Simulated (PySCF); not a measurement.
# diboron tetrafluoride (B₂F₄): NMR shifts at several levels of theory

Aim: compute the NMR shifts of diboron tetrafluoride (B₂F₄) (`FB(F)B(F)F`) at several levels, and see how far they spread and what each costs.

Programs: PySCF 2.14.0, with density-fitted response routines of our own. Each step states its level of theory. These are calculated values for one molecule in the gas phase, unless marked as measured. Atoms count from 0, in the outputs and in this text.

## Step 1: The molecule as given

6 atoms, charge 0, multiplicity 1; geometry from: PBE0-D3(BJ)/def2-SVP.

Bonds of the start (Å): F0–B1 1.32, B1–F2 1.32, B1–B3 1.72, B3–F4 1.32, B3–F5 1.32.

## Step 2: NMR shieldings: PBE0/pcSseg-2

Job settings and geometry (Å):

```
{"job": {"kind": "nmr", "xc": "PBE0", "basis": "pcSseg-2", "pop": false}, "charge": 0, "multiplicity": 1}
F     -0.698876    -1.502221     0.964731
B     -0.713983    -0.442346     0.180954
F     -1.885111    -0.082314    -0.305059
B      0.722786     0.431652    -0.193237
F      1.145622     1.428317     0.558995
F      1.451284     0.137649    -1.251313
```

Level: GIAO PBE0/pcSseg-2 NMR shielding, non-relativistic, gas phase.

On the command line:

```sh
OMP_NUM_THREADS=1 python probes_run.py task.json out
```

This one command runs all jobs of the session in turn.

The log of the run:

```text
coarse grid: 6520 points
cycle   1  E = -448.9377265494  dE =  7.004e-01  |g| = 8.717e-01  |ddm| = 1.682e+00
cycle   2  E = -448.7794105976  dE =  1.583e-01  |g| = 1.374e+00  |ddm| = 7.866e-01
cycle   3  E = -449.0540959682  dE = -2.747e-01  |g| = 1.541e-02  |ddm| = 4.718e-01
cycle   4  E = -449.0541414657  dE = -4.550e-05  |g| = 5.315e-03  |ddm| = 1.303e-02
cycle   5  E = -449.0541457820  dE = -4.316e-06  |g| = 4.795e-04  |ddm| = 2.810e-03
final grid: 68832 points
cycle   6  E = -449.0489931513  dE = -1.611e-04  |g| = 4.825e-03  |ddm| = 3.768e-02
cycle   7  E = -449.0489917384  dE =  1.413e-06  |g| = 5.386e-03  |ddm| = 3.073e-03
cycle   8  E = -449.0489954472  dE = -3.709e-06  |g| = 8.617e-04  |ddm| = 1.859e-03
cycle   9  E = -449.0489955605  dE = -1.133e-07  |g| = 1.653e-04  |ddm| = 4.309e-04
cycle  10  E = -449.0489955642  dE = -3.710e-09  |g| = 7.277e-05  |ddm| = 9.022e-05
cycle  11  E = -449.0489955650  dE = -7.759e-10  |g| = 8.272e-06  |ddm| = 2.805e-05
converged SCF energy = -449.0489955650

GIAO shielding tensors (ppm)
atom      isotropic    diamagn.    paramagn.     s11        s22        s33       span
  0 F      220.178     467.138    -246.960     13.355    285.676    361.504    348.149
  1 B       74.858     192.816    -117.958     56.233     80.416     87.924     31.691
  2 F      219.773     467.160    -247.387     12.571    285.341    361.407    348.837
  3 B       74.866     192.814    -117.948     56.270     80.396     87.930     31.660
  4 F      220.217     467.147    -246.929     13.402    285.806    361.444    348.041
  5 F      219.786     467.139    -247.353     12.572    285.270    361.516    348.944
```

Wall time 24 s (1 thread of Arm Neoverse V1, shared host); peak memory 0.89 GiB.

Shifts follow as δ = σ(reference) − σ, with reference shieldings (ppm) from runs at the same level and on the same kind of geometry: ¹⁹F CFCl3 175.8, ¹¹B BF3·OEt2 99.1. The references are single molecules in the gas phase, so shifts against H2O, NH3, PH3, H3PO4 or CFCl3 are not on the usual liquid scales and can be off by tens of ppm. Atoms listed in one row are averaged.

```
         atoms             environment  σ (ppm)  δ (ppm)
F0, F2, F4, F5    fluorine bonded to B    220.0    -44.2
        B1, B3  boron bonded to B, 2 F     74.9     24.2
```

## Step 3: NMR shieldings: mPW1PW91/pcSseg-2

Settings changed since step 2:

```diff
@@ -1,2 +1,2 @@
-{"job": {"kind": "nmr", "xc": "PBE0", "basis": "pcSseg-2", "pop": false}, "charge": 0, "multiplicity": 1}
+{"job": {"kind": "nmr", "xc": "mPW1PW91", "basis": "pcSseg-2", "pop": false}, "charge": 0, "multiplicity": 1}
 F     -0.698876    -1.502221     0.964731
```

With the program's defaults for keys left out, this is: GIAO mPW1PW91/pcSseg-2 NMR shielding, non-relativistic, gas phase.

The log of the run:

```text
coarse grid: 6520 points
cycle   1  E = -449.2681051051  dE =  7.043e-01  |g| = 9.052e-01  |ddm| = 1.679e+00
cycle   2  E = -449.0980462384  dE =  1.701e-01  |g| = 1.425e+00  |ddm| = 8.050e-01
cycle   3  E = -449.3923158256  dE = -2.943e-01  |g| = 1.631e-02  |ddm| = 4.866e-01
cycle   4  E = -449.3923693401  dE = -5.351e-05  |g| = 5.518e-03  |ddm| = 1.420e-02
cycle   5  E = -449.3923744693  dE = -5.129e-06  |g| = 5.490e-04  |ddm| = 3.267e-03
final grid: 68832 points
cycle   6  E = -449.3845058620  dE = -1.576e-04  |g| = 4.580e-03  |ddm| = 3.783e-02
cycle   7  E = -449.3845044820  dE =  1.380e-06  |g| = 5.185e-03  |ddm| = 2.914e-03
cycle   8  E = -449.3845079478  dE = -3.466e-06  |g| = 7.816e-04  |ddm| = 1.784e-03
cycle   9  E = -449.3845080390  dE = -9.120e-08  |g| = 1.570e-04  |ddm| = 3.744e-04
cycle  10  E = -449.3845080422  dE = -3.271e-09  |g| = 6.629e-05  |ddm| = 8.155e-05
cycle  11  E = -449.3845080429  dE = -6.413e-10  |g| = 7.302e-06  |ddm| = 2.602e-05
converged SCF energy = -449.3845080429

GIAO shielding tensors (ppm)
atom      isotropic    diamagn.    paramagn.     s11        s22        s33       span
  0 F      221.809     467.124    -245.316     15.657    286.909    362.860    347.203
  1 B       74.891     192.942    -118.052     56.223     80.681     87.768     31.545
  2 F      221.409     467.147    -245.738     14.882    286.574    362.770    347.888
  3 B       74.898     192.940    -118.041     56.260     80.661     87.774     31.513
  4 F      221.848     467.134    -245.286     15.706    287.038    362.799    347.093
  5 F      221.420     467.126    -245.705     14.883    286.503    362.875    347.992
```

Wall time 27 s (1 thread of Arm Neoverse V1, shared host); peak memory 0.89 GiB.

This run: δ F0 -44.4, B1 24.2 ppm (means over like atoms).

## Step 4: Shielding tensors: WP04/pcSseg-2

Settings changed since step 3:

```diff
@@ -1,2 +1,2 @@
-{"job": {"kind": "nmr", "xc": "mPW1PW91", "basis": "pcSseg-2", "pop": false}, "charge": 0, "multiplicity": 1}
+{"job": {"kind": "nmr", "xc": "WP04", "basis": "pcSseg-2", "pop": false}, "charge": 0, "multiplicity": 1}
 F     -0.698876    -1.502221     0.964731
```

With the program's defaults for keys left out, this is: GIAO WP04/pcSseg-2 NMR shielding, non-relativistic, gas phase.

The log of the run:

```text
coarse grid: 6520 points
cycle   1  E = -457.2104784514  dE =  7.735e-01  |g| = 1.506e+00  |ddm| = 1.675e+00
cycle   2  E = -456.5064638371  dE =  7.040e-01  |g| = 2.627e+00  |ddm| = 1.368e+00
cycle   3  E = -457.5162661442  dE = -1.010e+00  |g| = 1.108e-01  |ddm| = 9.608e-01
cycle   4  E = -457.5189164598  dE = -2.650e-03  |g| = 2.586e-02  |ddm| = 9.408e-02
cycle   5  E = -457.5190573930  dE = -1.409e-04  |g| = 4.208e-03  |ddm| = 2.062e-02
cycle   6  E = -457.5190594595  dE = -2.067e-06  |g| = 1.198e-03  |ddm| = 1.451e-03
final grid: 68832 points
cycle   7  E = -457.5052318733  dE = -2.835e-04  |g| = 5.804e-03  |ddm| = 4.813e-02
cycle   8  E = -457.5052277299  dE =  4.143e-06  |g| = 7.516e-03  |ddm| = 4.244e-03
cycle   9  E = -457.5052352633  dE = -7.533e-06  |g| = 1.070e-03  |ddm| = 2.713e-03
cycle  10  E = -457.5052354242  dE = -1.609e-07  |g| = 2.522e-04  |ddm| = 4.424e-04
cycle  11  E = -457.5052354319  dE = -7.678e-09  |g| = 9.376e-05  |ddm| = 1.059e-04
cycle  12  E = -457.5052354332  dE = -1.298e-09  |g| = 1.006e-05  |ddm| = 3.875e-05
cycle  13  E = -457.5052354332  dE = -1.955e-11  |g| = 1.249e-06  |ddm| = 7.569e-06
converged SCF energy = -457.5052354332

GIAO shielding tensors (ppm)
atom      isotropic    diamagn.    paramagn.     s11        s22        s33       span
  0 F      239.179     469.537    -230.358     44.594    302.416    370.526    325.932
  1 B       69.907     192.716    -122.809     50.874     77.837     81.011     30.137
  2 F      238.803     469.568    -230.765     43.876    302.072    370.460    326.584
  3 B       69.916     192.711    -122.796     50.911     77.818     81.018     30.107
  4 F      239.205     469.552    -230.347     44.629    302.511    370.473    325.844
  5 F      238.811     469.546    -230.735     43.882    301.990    370.561    326.679
```

Run time: 28 s. Hardware: 1 thread of Arm Neoverse V1, shared host; peak memory 0.89 GiB.

Key values: δ F0 -61.7, B1 24.3 ppm (means over like atoms).

## Step 5: Shielding tensors: B97-2/pcSseg-2

Settings changed since step 4:

```diff
@@ -1,2 +1,2 @@
-{"job": {"kind": "nmr", "xc": "WP04", "basis": "pcSseg-2", "pop": false}, "charge": 0, "multiplicity": 1}
+{"job": {"kind": "nmr", "xc": "B97-2", "basis": "pcSseg-2", "pop": false}, "charge": 0, "multiplicity": 1}
 F     -0.698876    -1.502221     0.964731
```

Level: GIAO B97-2/pcSseg-2 NMR shielding, non-relativistic, gas phase.

The log of the run:

```text
coarse grid: 6520 points
cycle   1  E = -449.2363782348  dE =  7.047e-01  |g| = 9.547e-01  |ddm| = 1.677e+00
cycle   2  E = -449.0253773187  dE =  2.110e-01  |g| = 1.541e+00  |ddm| = 8.537e-01
cycle   3  E = -449.3729385628  dE = -3.476e-01  |g| = 2.129e-02  |ddm| = 5.281e-01
cycle   4  E = -449.3730309651  dE = -9.240e-05  |g| = 7.596e-03  |ddm| = 1.976e-02
cycle   5  E = -449.3730433494  dE = -1.238e-05  |g| = 1.241e-03  |ddm| = 6.023e-03
cycle   6  E = -449.3730435298  dE = -1.804e-07  |g| = 4.924e-04  |ddm| = 7.381e-04
final grid: 68832 points
cycle   7  E = -449.3593818302  dE = -1.929e-04  |g| = 1.681e-02  |ddm| = 4.173e-02
cycle   8  E = -449.3593422335  dE =  3.960e-05  |g| = 2.342e-02  |ddm| = 1.192e-02
cycle   9  E = -449.3594168734  dE = -7.464e-05  |g| = 1.019e-03  |ddm| = 7.464e-03
cycle  10  E = -449.3594170679  dE = -1.945e-07  |g| = 1.691e-04  |ddm| = 7.211e-04
cycle  11  E = -449.3594170728  dE = -4.851e-09  |g| = 4.762e-05  |ddm| = 1.176e-04
cycle  12  E = -449.3594170731  dE = -2.840e-10  |g| = 1.845e-05  |ddm| = 2.062e-05
converged SCF energy = -449.3594170731

GIAO shielding tensors (ppm)
atom      isotropic    diamagn.    paramagn.     s11        s22        s33       span
  0 F      228.076     467.542    -239.466     27.631    292.817    363.782    336.151
  1 B       77.002     192.998    -115.996     59.800     82.880     88.326     28.526
  2 F      227.681     467.565    -239.884     26.868    292.492    363.683    336.814
  3 B       77.009     192.994    -115.985     59.836     82.860     88.331     28.495
  4 F      228.109     467.552    -239.442     27.670    292.935    363.723    336.052
  5 F      227.694     467.543    -239.849     26.871    292.424    363.788    336.917
```

Wall time 29 s (1 thread of Arm Neoverse V1, shared host); peak memory 0.89 GiB.

This run: δ F0 -50.5, B1 23.1 ppm (means over like atoms).

## Step 6: NMR shieldings: BHandHLYP/pcSseg-2

Settings changed since step 5:

```diff
@@ -1,2 +1,2 @@
-{"job": {"kind": "nmr", "xc": "B97-2", "basis": "pcSseg-2", "pop": false}, "charge": 0, "multiplicity": 1}
+{"job": {"kind": "nmr", "xc": "BHandHLYP", "basis": "pcSseg-2", "pop": false}, "charge": 0, "multiplicity": 1}
 F     -0.698876    -1.502221     0.964731
```

With the program's defaults for keys left out, this is: GIAO BHandHLYP/pcSseg-2 NMR shielding, non-relativistic, gas phase.

The log of the run:

```text
coarse grid: 6520 points
cycle   1  E = -449.2102899512  dE =  7.307e-01  |g| = 9.054e-01  |ddm| = 1.623e+00
cycle   2  E = -449.1802030578  dE =  3.009e-02  |g| = 1.080e+00  |ddm| = 7.312e-01
cycle   3  E = -449.3455039713  dE = -1.653e-01  |g| = 3.072e-02  |ddm| = 3.673e-01
cycle   4  E = -449.3457360553  dE = -2.321e-04  |g| = 1.085e-02  |ddm| = 3.707e-02
cycle   5  E = -449.3457590688  dE = -2.301e-05  |g| = 7.932e-04  |ddm| = 7.342e-03
cycle   6  E = -449.3457593330  dE = -2.642e-07  |g| = 1.611e-04  |ddm| = 1.097e-03
final grid: 68832 points
cycle   7  E = -449.3380447031  dE = -6.685e-05  |g| = 2.600e-03  |ddm| = 2.260e-02
cycle   8  E = -449.3380449957  dE = -2.927e-07  |g| = 1.905e-03  |ddm| = 1.914e-03
cycle   9  E = -449.3380454517  dE = -4.560e-07  |g| = 5.322e-04  |ddm| = 7.696e-04
cycle  10  E = -449.3380454898  dE = -3.804e-08  |g| = 3.005e-05  |ddm| = 1.646e-04
cycle  11  E = -449.3380454900  dE = -1.780e-10  |g| = 1.194e-05  |ddm| = 2.144e-05
converged SCF energy = -449.3380454900

GIAO shielding tensors (ppm)
atom      isotropic    diamagn.    paramagn.     s11        s22        s33       span
  0 F      241.603     467.594    -225.991     44.027    308.180    372.602    328.575
  1 B       78.558     191.242    -112.684     58.132     86.812     90.729     32.597
  2 F      241.218     467.620    -226.402     43.270    307.859    372.526    329.256
  3 B       78.565     191.240    -112.675     58.169     86.791     90.734     32.565
  4 F      241.637     467.604    -225.967     44.065    308.287    372.559    328.494
  5 F      241.212     467.599    -226.387     43.243    307.770    372.624    329.381
```

Wall time 27 s (1 thread of Arm Neoverse V1, shared host); peak memory 0.89 GiB.

Key values: δ F0 -39.4, B1 25.0 ppm (means over like atoms).

[end of part 1 of 2]
